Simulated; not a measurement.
# HfRe3: one candidate structure, part 3 of 3

Aim: relax HfRe3 from this start, BiF3 (D0_3) type (Fm-3m, No. 225), and see where it ends.

DFT PBE, scalar-relativistic, plane waves, PAW. Earlier steps stand in the parts before.

**5. The relaxation (candidate A)**

input.yaml

```yaml
crystal:
  lattice:
    - [0.0, 3.1855388243, 3.1855388243]
    - [3.1855388243, 0.0, 3.1855388243]
    - [3.1855388243, 3.1855388243, 0.0]
  atoms:
    - { symbol: Hf, position: [0.0, 0.0, 0.0] }
    - { symbol: Re, position: [0.5, 0.5, 0.5] }
    - { symbol: Re, position: [0.25, 0.25, 0.25] }
    - { symbol: Re, position: [0.75, 0.75, 0.75] }
basis:
  ecutwfc: 420
kpoints:
  mp_grid: { grid: [12, 12, 12] }
hamiltonian:
  xc: pbe
scf:
  occupations: { method: gaussian, width: 0.1 }
output:
  forces: true
  stress: true
  eigenvalues: true
relax:
  adjacent_minimum: "off"
  f_tol: 0.01
  max_steps: 80
  cell: { stress_tol: 0.05 }
```

Started as:

```bash
$ dft run input.yaml --threads 1 --pin off --max-ram 2560MiB --backend cpu --events-out ev --progress --plain --runs-dir out
```

What it wrote:

```text
Warning: RAYON_NUM_THREADS=1 ignored (pool sized by the plan → 1); use --threads N
Engine: dft, aarch64-unknown-linux-gnu
Pseudopotentials: kind: paw
Pseudopotential: Hf, paw, valence charge 26, recommended cutoff 420 eV (normal), Hf.paw
Pseudopotential: Re, paw, valence charge 15, recommended cutoff 420 eV (normal), Re.paw
Functional definition: PBE
  parameter kappa = 0.804
  parameter beta = 0.06672455060314922
  exchange = pbe_x(kappa = kappa, mu = beta*pi^2/3)
  correlation = pbe_c(beta = beta)
Crystal: 4 atoms, lattice volume = 64.652 Å³
Basis set: ecut = 420 eV, 1243 PW (Γ), exchange–correlation on 64×64×64 points (8 copies of the dense FFT grid, shifted against one another)
Bands: 43, of which v1, the nominal top of the filled ones, is band 36 counted from 1 (35 counted from 0)
Symmetry: 48 space group operations
Space group: Fm-3m (ITA 225), of the structure as read, at distance tolerance 4.0e-5 Å
k-points: 72 of 1728
Non-local potential: Hf, projectors of the file, l = 0: 3, l = 1: 2, l = 2: 2, l = 3: 3
Non-local potential: Re, projectors of the file, l = 0: 3, l = 1: 2, l = 2: 2, l = 3: 1
PAW form: soft (Blöchl's): semilocal exchange-correlation on the pseudo side does not see the compensation charge
PAW one-centre angular grid: Hf, 590 points (default); XC on 64 Gauss nodes
PAW one-centre angular grid: Re, 590 points (default); XC on 64 Gauss nodes
Initial density: superposition of atomic densities (neutral atoms: chi_scale 0, normalization atom), corrected by the library's trained network
Initial wavefunctions: pseudopotential atomic-orbital guess
Functional: x = pbe(κ = 0.804, μ = 0.2195149727645171), c = pbe(β = 0.06672455060314922)
SCF iter   1: F=—  HF=-48325.805964 eV  |F-HF|=—  |Δ(HF+E_count)|=         —  Δρ=1.27e-2  dr2=1.80e-1  ethr=1.77e-3  ⟨swp⟩=5.0  Hψ=9750  notcnv=0
preconditioner: auto → Kerker (q_TF=auto, 2.771 Å⁻¹)  [metal: Δε(μ)=0.048 eV  Ē_g=11.399 eV  σ=0.100 eV  W_gap=0.26  n_scr=14 (ndim 8)  ℏωp=31.0 eV  f_vac=0.000  D(μ)=2.43/eV (n_scr^D=14)]
SCF iter   2: F=—  HF=-48325.792694 eV  |F-HF|=—  |Δ(HF+E_count)|=   1.33e-2  Δρ=6.88e-3  dr2=5.23e-2  ethr=2.53e-4  ⟨swp⟩=1.0  Hψ=3672  notcnv=0  defer=1
SCF iter   3: F=—  HF=-48325.786874 eV  |F-HF|=—  |Δ(HF+E_count)|=   5.82e-3  Δρ=5.83e-4  dr2=1.25e-4  ethr=7.37e-5  ⟨swp⟩=1.9  Hψ=3418  notcnv=0  defer=1
SCF iter   4: F=—  HF=-48325.786937 eV  |F-HF|=—  |Δ(HF+E_count)|=   6.31e-5  Δρ=2.52e-4  dr2=3.19e-5  ethr=1.76e-7  ⟨swp⟩=2.0  Hψ=5314  notcnv=0  defer=1
SCF iter   5: F=—  HF=-48325.786879 eV  |F-HF|=—  |Δ(HF+E_count)|=   5.77e-5  Δρ=6.31e-5  dr2=2.58e-6  ethr=4.49e-8  ⟨swp⟩=2.3  Hψ=5333  notcnv=0  defer=1
SCF iter   6: F=-48325.786888 eV  HF=-48325.786888 eV  |F-HF|=7.83e-9  |Δ(HF+E_count)|=   8.86e-6  Δρ=1.45e-5  dr2=8.84e-8  ethr=1.41e-10  ⟨swp⟩=6.9  Hψ=13483  notcnv=0
SCF 1 converged in 6 iterations: F = -48325.786888 eV  dr2 = 8.84e-8
relax step   1: F+E_penalty+E_count = -48325.78688799 eV  Δ(F+E_penalty+E_count) = +0.000e0 eV  max|allowed force component| = 5.782e-18 eV/Å  Δτ_max = 0.0000 Å  P = -0.219 GPa  Ω = 64.652 Å³  (6 SCF iters, dr2 threshold 1.00e-7 eV, accepted)
Crystal: 4 atoms, lattice volume = 64.450 Å³
Initial density: handed on by an earlier stage of this run
Initial wavefunctions: those handed on with the density
iter 1 solved again at ethr=3.06e-7 eV; its pass at ethr=3.10e-3 eV (dr2=2.17e-4 eV) is discarded
SCF iter   1: F=—  HF=-48325.786823 eV  |F-HF|=—  |Δ(HF+E_count)|=         —  Δρ=3.63e-4  dr2=2.08e-4  ethr=3.06e-7  ⟨swp⟩=2.4  Hψ=12399  notcnv=0
preconditioner: auto → Kerker (q_TF=auto, 2.773 Å⁻¹)  [metal: Δε(μ)=0.047 eV  Ē_g=11.394 eV  σ=0.100 eV  W_gap=0.26  n_scr=14 (ndim 8)  ℏωp=31.0 eV  f_vac=0.000  D(μ)=2.31/eV (n_scr^D=14)]
SCF iter   2: F=—  HF=-48325.786797 eV  |F-HF|=—  |Δ(HF+E_count)|=   2.60e-5  Δρ=2.05e-4  dr2=6.71e-5  ethr=2.93e-7  ⟨swp⟩=1.3  Hψ=3151  notcnv=0
SCF iter   3: F=—  HF=-48325.786796 eV  |F-HF|=—  |Δ(HF+E_count)|=   1.08e-6  Δρ=4.21e-5  dr2=1.78e-6  ethr=9.45e-8  ⟨swp⟩=2.0  Hψ=4358  notcnv=0
SCF iter   4: F=—  HF=-48325.786795 eV  |F-HF|=—  |Δ(HF+E_count)|=   1.27e-6  Δρ=2.32e-5  dr2=3.11e-7  ethr=2.50e-9  ⟨swp⟩=2.0  Hψ=5424  notcnv=0
iter 5 did not close the SCF: its close was put off for the readings that it lacked (scf_convergence_deferred on its scf_iter line)
SCF iter   5: F=-48325.786795 eV  HF=-48325.786795 eV  |F-HF|=1.59e-8  |Δ(HF+E_count)|=   4.21e-8  Δρ=5.73e-6  dr2=8.62e-9  ethr=4.39e-10  ⟨swp⟩=2.0  Hψ=5437  notcnv=0
SCF iter   6: F=-48325.786795 eV  HF=-48325.786795 eV  |F-HF|=3.71e-10  |Δ(HF+E_count)|=   8.56e-9  Δρ=1.02e-6  dr2=9.66e-10  ethr=1.21e-11  ⟨swp⟩=2.0  Hψ=9204  notcnv=0
SCF 2 converged in 6 iterations: F = -48325.786795 eV  dr2 = 9.66e-10
relax step   2: F+E_penalty+E_count = -48325.78679477 eV  Δ(F+E_penalty+E_count) = +9.321e-5 eV  max|allowed force component| = 6.708e-17 eV/Å  Δτ_max = 0.0000 Å  P = +0.651 GPa  Ω = 64.450 Å³  energy of the carried Pulay correction = +1.769e-4 eV  (6 SCF iters, dr2 threshold 1.20e-7 eV, rejected (line search))
Crystal: 4 atoms, lattice volume = 64.601 Å³
iter 1 solved again at ethr=1.65e-7 eV; its pass at ethr=3.10e-3 eV (dr2=1.17e-4 eV) is discarded
SCF iter   1: F=—  HF=-48325.786980 eV  |F-HF|=—  |Δ(HF+E_count)|=         —  Δρ=2.69e-4  dr2=1.14e-4  ethr=1.65e-7  ⟨swp⟩=2.4  Hψ=12581  notcnv=0
preconditioner: auto → Kerker (q_TF=auto, 2.772 Å⁻¹)  [metal: Δε(μ)=0.048 eV  Ē_g=11.378 eV  σ=0.100 eV  W_gap=0.26  n_scr=14 (ndim 8)  ℏωp=31.0 eV  f_vac=0.000  D(μ)=2.32/eV (n_scr^D=14)]
SCF iter   2: F=—  HF=-48325.786965 eV  |F-HF|=—  |Δ(HF+E_count)|=   1.53e-5  Δρ=1.51e-4  dr2=3.65e-5  ethr=1.61e-7  ⟨swp⟩=1.3  Hψ=3154  notcnv=0
SCF iter   3: F=—  HF=-48325.786970 eV  |F-HF|=—  |Δ(HF+E_count)|=   5.03e-6  Δρ=3.03e-5  dr2=9.37e-7  ethr=5.14e-8  ⟨swp⟩=2.1  Hψ=4335  notcnv=0
SCF iter   4: F=—  HF=-48325.786968 eV  |F-HF|=—  |Δ(HF+E_count)|=   2.57e-6  Δρ=1.69e-5  dr2=1.61e-7  ethr=1.32e-9  ⟨swp⟩=2.0  Hψ=5424  notcnv=0
SCF iter   5: F=—  HF=-48325.786968 eV  |F-HF|=—  |Δ(HF+E_count)|=   2.38e-8  Δρ=4.23e-6  dr2=4.73e-9  ethr=2.27e-10  ⟨swp⟩=2.0  Hψ=5437  notcnv=0
SCF iter   6: F=—  HF=-48325.786968 eV  |F-HF|=—  |Δ(HF+E_count)|=   4.13e-9  Δρ=7.18e-7  dr2=5.32e-10  ethr=6.66e-12  ⟨swp⟩=2.0  Hψ=3788  notcnv=0
SCF iter   7: F=—  HF=-48325.786968 eV  |F-HF|=—  |Δ(HF+E_count)|=  1.02e-10  Δρ=2.13e-7  dr2=2.49e-11  ethr=1.00e-12  ⟨swp⟩=2.8  Hψ=12097  notcnv=0
SCF iter   8: F=-48325.786968 eV  HF=-48325.786968 eV  |F-HF|=0.00e0  |Δ(HF+E_count)|=  1.46e-11  Δρ=4.29e-8  dr2=8.31e-13  ethr=1.00e-12  ⟨swp⟩=4.0  Hψ=9016  notcnv=0
SCF 3 converged in 8 iterations: F = -48325.786968 eV  dr2 = 8.31e-13
relax step   3: F+E_penalty+E_count = -48325.78696754 eV  Δ(F+E_penalty+E_count) = -7.955e-5 eV  max|allowed force component| = 1.237e-16 eV/Å  Δτ_max = 0.0000 Å  P = -0.001 GPa  Ω = 64.601 Å³  energy of the carried Pulay correction = +4.458e-5 eV  (8 SCF iters, accepted)
Initial wavefunctions: pseudopotential atomic-orbital guess (no wavefunctions were taken with the density)
iter 1 solved again at ethr=1.58e-8 eV; its pass at ethr=3.10e-3 eV (dr2=1.13e-5 eV) is discarded
SCF iter   1: F=—  HF=-48325.786943 eV  |F-HF|=—  |Δ(HF+E_count)|=         —  Δρ=1.04e-6  dr2=1.20e-10  ethr=1.58e-8  ⟨swp⟩=4.0  Hψ=18512  notcnv=0
eigensolver tolerance schedule: the retry pair's looser diagonalisation over-reported the residual by 93437.03 of it (diagonalisation noise at 0.91 of the residual, at the tolerance the schedule requests for it); recorded, not acted on — ethr = c·dr2/N_el stays at c = 1.0e-1
preconditioner: auto → Kerker (q_TF=auto, 2.772 Å⁻¹)  [metal: Δε(μ)=0.048 eV  Ē_g=11.381 eV  σ=0.100 eV  W_gap=0.26  n_scr=14 (ndim 8)  ℏωp=31.0 eV  f_vac=0.000  D(μ)=2.32/eV (n_scr^D=14)]
SCF iter   2: F=—  HF=-48325.786952 eV  |F-HF|=—  |Δ(HF+E_count)|=   8.93e-6  Δρ=5.41e-7  dr2=4.06e-11  ethr=1.00e-12  ⟨swp⟩=3.0  Hψ=7740  notcnv=0
iter 3 did not close the SCF: its close was put off for the readings that it lacked (scf_convergence_deferred on its scf_iter line)
SCF iter   3: F=-48325.786952 eV  HF=-48325.786952 eV  |F-HF|=0.00e0  |Δ(HF+E_count)|=    0.00e0  Δρ=3.08e-7  dr2=9.89e-12  ethr=1.00e-12  ⟨swp⟩=1.0  Hψ=3096  notcnv=0
iter 4 did not close the SCF: its close was put off for the readings that it lacked (scf_convergence_deferred on its scf_iter line)
SCF iter   4: F=-48325.786952 eV  HF=-48325.786952 eV  |F-HF|=0.00e0  |Δ(HF+E_count)|=    0.00e0  Δρ=1.02e-7  dr2=1.07e-12  ethr=1.00e-12  ⟨swp⟩=1.0  Hψ=3096  notcnv=0
iter 5 did not close the SCF: its close was put off for the readings that it lacked (scf_convergence_deferred on its scf_iter line)
SCF iter   5: F=-48325.786952 eV  HF=-48325.786952 eV  |F-HF|=1.46e-11  |Δ(HF+E_count)|=  1.46e-11  Δρ=2.27e-8  dr2=5.31e-14  ethr=1.00e-12  ⟨swp⟩=1.0  Hψ=3096  notcnv=0
iter 6 did not close the SCF: its close was put off for the readings that it lacked (scf_convergence_deferred on its scf_iter line)
SCF iter   6: F=-48325.786952 eV  HF=-48325.786952 eV  |F-HF|=7.28e-12  |Δ(HF+E_count)|=  2.18e-11  Δρ=3.66e-9  dr2=3.90e-15  ethr=1.00e-12  ⟨swp⟩=1.0  Hψ=3096  notcnv=0
SCF iter   7: F=-48325.786952 eV  HF=-48325.786952 eV  |F-HF|=7.28e-12  |Δ(HF+E_count)|=  1.46e-11  Δρ=4.44e-10  dr2=6.50e-17  ethr=1.00e-12  ⟨swp⟩=1.8  Hψ=6692  notcnv=0
SCF 4 converged in 7 iterations: F = -48325.786952 eV  dr2 = 6.50e-17
relax step   4: F+E_penalty+E_count = -48325.78695212 eV  Δ(F+E_penalty+E_count) = +1.541e-5 eV  max|allowed force component| = 1.272e-16 eV/Å  Δτ_max = 0.0000 Å  P = -0.001 GPa  Ω = 64.601 Å³  stress off target by 1.17e-3 GPa  SCF on the basis re-selected at this cell (its energy is not comparable with the rows above)  (7 SCF iters)
basis re-selected at this cell: Δ(F+E_penalty+E_count) = +1.541e-5 eV, ΔP = -0.000 GPa vs the last step (what re-selecting the basis moved, of the pressure what is left beyond the Pulay correction that the steps carried, after the strain that the cell walked since its last selection, with what the two solves' SCF thresholds leave and, on support functions, any second-order correction that the steps lacked; it is no measure of the basis error at this ecutwfc). This SCF's stress stands 1.17e-3 GPa from its target on what of the cell is left free (relax.cell.stress_tol is 5.00e-2 GPa) and its largest allowed force component is 1.27e-16 eV/Å (relax.f_tol is 1.00e-2 eV/Å): within both
SCF converged after 7 iterations
Free energy (F): -48325.786952 eV
Harris-Foulkes:  -48325.786952 eV  (|F-HF|=7.28e-12)
Internal energy: -48325.775348 eV  (E = F + TS)
E sigma→0 (E₀):  -48325.781150 eV
Entropy (-TS):   -0.011604 eV (-2.901 meV/atom)
Fermi energy:    23.752140 eV
--- Per-component energies (eV) ---
  E_band       = -110.095005
  E_kinetic    = 2045.595652
  E_local      = -7351.175357  (includes V_loc(G=0)·N_el)
  E_nonlocal   = -1095.687861
  E_hartree    = 3240.894242
  E_xc         = -1511.754089
  E_vxc        = -1178.224523  (∫ρ·V_xc dr)
  E_paw        = -32906.846825  (= ΣΔE_a)
  E_vpaw       = 987.608840  (= ΣTr[D̂ρ^β])
  E_aug_tail   = -0.000239  (compensation charges beyond the density's cutoff)
  E_ewald      = -10746.800870
  E_smearing   = -0.011604  (= −TS)
  E_closure    = -0.000000  (closes the sum)
  Σ components = -48325.786952   (vs F -48325.786952, Δ=0.00e0)
--- Forces (eV/Å), atoms counted from 1 ---
  atom   1  Hf    -0.00000000     0.00000000    -0.00000000
  atom   2  Re     0.00000000    -0.00000000     0.00000000
  atom   3  Re    -0.00000000    -0.00000000    -0.00000000
  atom   4  Re     0.00000000     0.00000000     0.00000000
  max |Σ_I F_I| component: 2.78e-17 eV/Å
--- Stress (GPa, compression-positive) ---
       -0.001171       0.000000       0.000000
        0.000000      -0.001171       0.000000
        0.000000       0.000000      -0.001171
  P = ⅓ Tr σ = -0.0012 GPa (-0.012 kbar)
--- Band table (eV; the first three rows and the last of 72) ---
  k-point 0: bands = ["-57.0755", "-56.4527", "-56.4414", "-37.6719", "-18.9832", "-18.9832", "-18.9832", "-18.4270", "-18.4270", "-18.4270", "-18.2305", "-18.2305", "-18.2305", "-6.4832", "-6.4832", "-6.4832", "12.3812", "12.3851", "12.3851", "12.3851", "12.3935", "12.3935", "12.3935", "14.0986", "17.7986", "17.7986", "20.3331", "20.3331", "20.3331", "20.4026", "20.4026", "20.4026", "22.4434", "22.4434", "22.4434", "24.6267", "24.6267", "25.4562", "25.4562", "28.3679", "28.3679", "28.3679", "28.8055"]
  k-point 1: bands = ["-57.0753", "-56.4527", "-56.4417", "-37.6720", "-18.9859", "-18.9859", "-18.9846", "-18.4234", "-18.4234", "-18.4186", "-18.2376", "-18.2315", "-18.2315", "-6.4844", "-6.4828", "-6.4828", "12.3812", "12.3845", "12.3850", "12.3850", "12.3927", "12.3927", "12.3935", "14.2221", "17.8783", "17.8783", "19.9163", "20.1778", "20.1778", "20.5528", "20.5528", "20.6255", "22.3903", "22.3903", "22.5214", "24.5897", "24.5897", "25.4463", "25.4463", "27.5239", "28.2091", "28.2091", "28.7020"]
  k-point 2: bands = ["-57.0747", "-56.4525", "-56.4425", "-37.6722", "-18.9931", "-18.9931", "-18.9873", "-18.4136", "-18.4136", "-18.3949", "-18.2585", "-18.2343", "-18.2343", "-6.4877", "-6.4818", "-6.4818", "12.3808", "12.3831", "12.3845", "12.3845", "12.3907", "12.3907", "12.3935", "14.5808", "18.1115", "18.1115", "19.4533", "20.0265", "20.0265", "20.5536", "20.6858", "20.6858", "22.2174", "22.2174", "22.7673", "24.5175", "24.5175", "25.4117", "25.4117", "25.9656", "27.8129", "27.8129", "28.4753"]
  k-point 71: bands = ["-57.0712", "-56.4493", "-56.4493", "-37.6735", "-19.0671", "-18.9927", "-18.9927", "-18.4579", "-18.2848", "-18.2848", "-18.2833", "-18.2832", "-18.2765", "-6.4880", "-6.4880", "-6.4675", "12.3774", "12.3795", "12.3795", "12.3822", "12.3843", "12.3843", "12.3890", "17.8255", "17.9251", "17.9251", "18.3006", "20.2452", "20.6703", "20.6703", "21.1436", "21.2685", "21.2685", "21.5343", "22.0952", "23.8130", "24.2243", "24.2243", "24.5042", "26.1425", "26.1939", "26.1939", "28.1084"]
--- Relaxed structure (3 steps of the walk, 2 accepted, 1 SCFs on fresh bases) ---
  F+E_penalty+E_count = -48325.78695212 eV   max|allowed force component| = 1.272e-16 eV/Å   (the final SCF, on the basis selected at the relaxed cell)
  cell:  # Å, volume = 64.6007 Å³
    - [-3.025377144531757e-35, 3.184703534283486, 3.184703534283486]
    - [3.184703534283486, 1.6559959106910668e-34, 3.184703534283486]
    - [3.184703534283486, 3.184703534283486, 3.3438378965877305e-35]
  atoms:
    - { symbol: Hf, position: [-4.2608306431415915e-36, 3.926261955227471e-36, 1.3087539850758232e-36] }
    - { symbol: Re, position: [0.49999999999999994, 0.49999999999999994, 0.49999999999999994] }
    - { symbol: Re, position: [0.24999999999999997, 0.24999999999999997, 0.24999999999999997] }
    - { symbol: Re, position: [0.7499999999999999, 0.7499999999999999, 0.7499999999999999] }
```

Wall time 40 s (1 thread of Arm Neoverse V2, shared host); peak memory 0.45 GiB.

Step by step:

```
step  energy from step 1 (eV/cell)  largest force component (eV/Å)  pressure (GPa)  volume (Å³)
   1                        0.0000                          0.0000           -0.22        64.65
   2                        0.0001                          0.0000            0.65        64.45
   3                       -0.0001                          0.0000            0.00        64.60
   4                       -0.0001                          0.0000            0.00        64.60
```

Step 1 is the start. Step 4 repeats the geometry before it on a plane-wave basis chosen anew for that cell, so its energy need not be comparable with the rows above. Step 2 was tried and not accepted.

Lengths and angles in the start's conventional setting:

|  | before | after | change |
| --- | --- | --- | --- |
| a (Å) | 6.371 | 6.369 | 0.0 % |
| b (Å) | 6.371 | 6.369 | 0.0 % |
| c (Å) | 6.371 | 6.369 | 0.0 % |
| volume (Å³/atom) | 16.16 | 16.15 | -0.1 % |
| shortest distance (Å) | 2.759 | 2.758 | 0.0 % |
| space group (0.01 Å) | Fm-3m | Fm-3m | same |

The run keeps the 48 symmetry operations of the start, so it could not have lowered the symmetry.

**6. Changing settings: mp_grid.grid [6, 6, 6], occupations.width 0.01, accuracy medium, ecutwfc left out**

input.yaml

```yaml
crystal:
  lattice:
    - [0.0, 3.1847035343, 3.1847035343]
    - [3.1847035343, 0.0, 3.1847035343]
    - [3.1847035343, 3.1847035343, 0.0]
  atoms:
    - { symbol: Hf, position: [0.0, 0.0, 0.0] }
    - { symbol: Re, position: [0.5, 0.5, 0.5] }
    - { symbol: Re, position: [0.25, 0.25, 0.25] }
    - { symbol: Re, position: [0.75, 0.75, 0.75] }
kpoints:
  mp_grid: { grid: [6, 6, 6] }
hamiltonian:
  xc: pbe
scf:
  occupations: { method: gaussian, width: 0.01 }
output:
  forces: true
  eigenvalues: true
  stress: true
accuracy: medium
```

Started as:

```bash
$ dft run input.yaml --threads 1 --pin off --max-ram 2560MiB --backend cpu --events-out ev --progress --plain --runs-dir out
```

What it wrote, shortened:

```text
Warning: RAYON_NUM_THREADS=1 ignored (pool sized by the plan → 1); use --threads N
[...]
Pseudopotentials: kind: paw
Pseudopotential: Hf, paw, valence charge 26, recommended cutoff 420 eV (normal), Hf.paw
Pseudopotential: Re, paw, valence charge 15, recommended cutoff 420 eV (normal), Re.paw
Functional definition: PBE
[...]
Crystal: 4 atoms, lattice volume = 64.601 Å³
[...]
--- Forces (eV/Å), atoms counted from 1 ---
  atom   1  Hf    -0.00000000     0.00000000     0.00000000
  atom   2  Re     0.00000000    -0.00000000    -0.00000000
  atom   3  Re     0.00000000     0.00000000    -0.00000000
  atom   4  Re     0.00000000    -0.00000000     0.00000000
[...]
--- Stress (GPa, compression-positive) ---
        0.244412      -0.000000       0.000000
        0.000000       0.244412      -0.000000
        0.000000       0.000000       0.244412
  P = ⅓ Tr σ = 0.2444 GPa (2.444 kbar)
--- Band table (eV; the first three rows and the last of 16) ---
[...]
```

Run time: 2.1 s. Hardware: 1 thread of Arm Neoverse V2, shared host; peak memory 0.34 GiB.

```csv
run,ending,energy change,pressure (GPa),gap (eV),force (eV/Å),cycles,time
step 5,converged,0,0.0,0.00,0.00,-,40 s
variant,converged,-0.2 meV/atom (σ→0),0.2,0.00,0.00,6,2.1 s
```

Changing the k-point mesh, smearing and accuracy level hardly moves the energy: -0.2 meV/atom.

**7. What came out**

The summary covers parts 1 to 3.

Formation energies count from the elements, computed with the same settings in runs not shown here.

Rows marked E are candidates relaxed earlier by the same steps.

```
candidate                               start  space group at the end  atoms  volume (Å³/atom)  energy above the lowest (meV/atom)  gap on the mesh (eV)  formation energy (eV/atom)
        A   BiF3 (D0_3) type (Fm-3m, No. 225)                   Fm-3m      4             16.15                                 0.0                  0.00                      -0.048
       E1           A15 type (Pm-3n, No. 223)                   Pm-3n      8             16.57                               215.4                  0.00                      +0.168
       E2  Cu3Au (L1_2) type (Pm-3m, No. 221)                   Pm-3m      4             16.36                               247.0                  0.00                      +0.199
```

**Reading.** The lowest is A, in Fm-3m; E1 follows 215 meV/atom higher. Other structures, not tried here, may lie lower. With -0.05 eV/atom the lowest lies under the elements, which doesn't yet make it stable against other compounds of them. Spin-orbit coupling is left out for Hf, Re.
